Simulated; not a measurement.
Working through energies of removing a hydrogen of C₃H₆S, SMILES C=CSC

Program: an electronic-structure code, Python API.

Run as a notebook:

**Cell 1**
```python
import dft as az
from ase import Atoms
```

**Cell 2**
```python
BASIS = '6-31G*'
XC = 'b3lyp'
```

**Cell 3**
```python
def energy(molecule, charge=0, unpaired=0):
    calc = molecule.calculation().basis(gaussian=BASIS).functional(XC)
    if charge:
        calc = calc.charge(charge)
    if unpaired:
        calc = calc.spin('collinear', total=unpaired)
    report = calc.run().report
    if report['published_state_doubts']:
        print('  doubts:', report['published_state_doubts'])
    return report['free_energy_ev']
```

**Cell 4**
```python
def without(molecule, index):
    rest = az.Crystal.molecule()
    for i, site in enumerate(molecule.cartesian_sites):
        if i != index:
            rest = rest.atom(site.symbol, site.position_ang)
    return rest
```

**Cell 5**
```python
atoms = Atoms(['C', 'C', 'S', 'C', 'H', 'H', 'H', 'H', 'H', 'H'], positions=[
    (-0.656, 1.8862, -0.557),
    (-0.4424, 0.6397, -0.3344),
    (0.8756, 0.1739, 0.628),
    (0.8152, -1.6157, 0.5839),
    (-1.5501, 2.2101, -1.2),
    (-0.0916, 2.7454, -0.1627),
    (-1.0519, -0.1219, -0.7574),
    (0.8538, -1.9703, -0.4488),
    (1.5471, -2.0649, 1.2167),
    (-0.2165, -1.9338, 1.0345),
])
geometry = az.Crystal.molecule_from_ase(atoms)
```

**Cell 6**
```python
whole = energy(geometry, 0)
hydrogen = energy(az.Crystal.molecule().atom('H', (0, 0, 0)), 0, 1)
print(f'E(molecule) = {whole:.5f} eV, E(H) = {hydrogen:.5f} eV')
for index in [5, 6, 9]:
    radical = energy(without(geometry, index), 0, 1)
    print(f'H{index}: homolysis {96.485332 * (radical + hydrogen - whole):.1f} kJ/mol')
    anion = energy(without(geometry, index), -1)
    print(f'H{index}: loss of a proton {96.485332 * (anion - whole):.1f} kJ/mol')
```
Output:
```text
E(molecule) = -14043.10723 eV, E(H) = -13.61312 eV
H5: homolysis 503.4 kJ/mol
H5: loss of a proton 1797.0 kJ/mol
H6: homolysis 473.3 kJ/mol
H6: loss of a proton 1713.4 kJ/mol
H9: homolysis 424.6 kJ/mol
H9: loss of a proton 1770.6 kJ/mol
```

Notes:
- Total energies depend on the basis set; only differences at equal settings carry meaning.
- The geometry is a force-field or estimated start, not a minimum of this method, and the basis set is short of its limit. All parts are taken at fixed geometry, without zero-point energy.
- b3lyp holds the VWN-RPA fit, as in Gaussian; the form of ORCA and Turbomole is b3lyp5.
- Anions want diffuse functions, which this basis lacks.
- Finished in 22 s on 1 thread of Arm Neoverse V1 (shared host), peak memory 0.25 GiB.
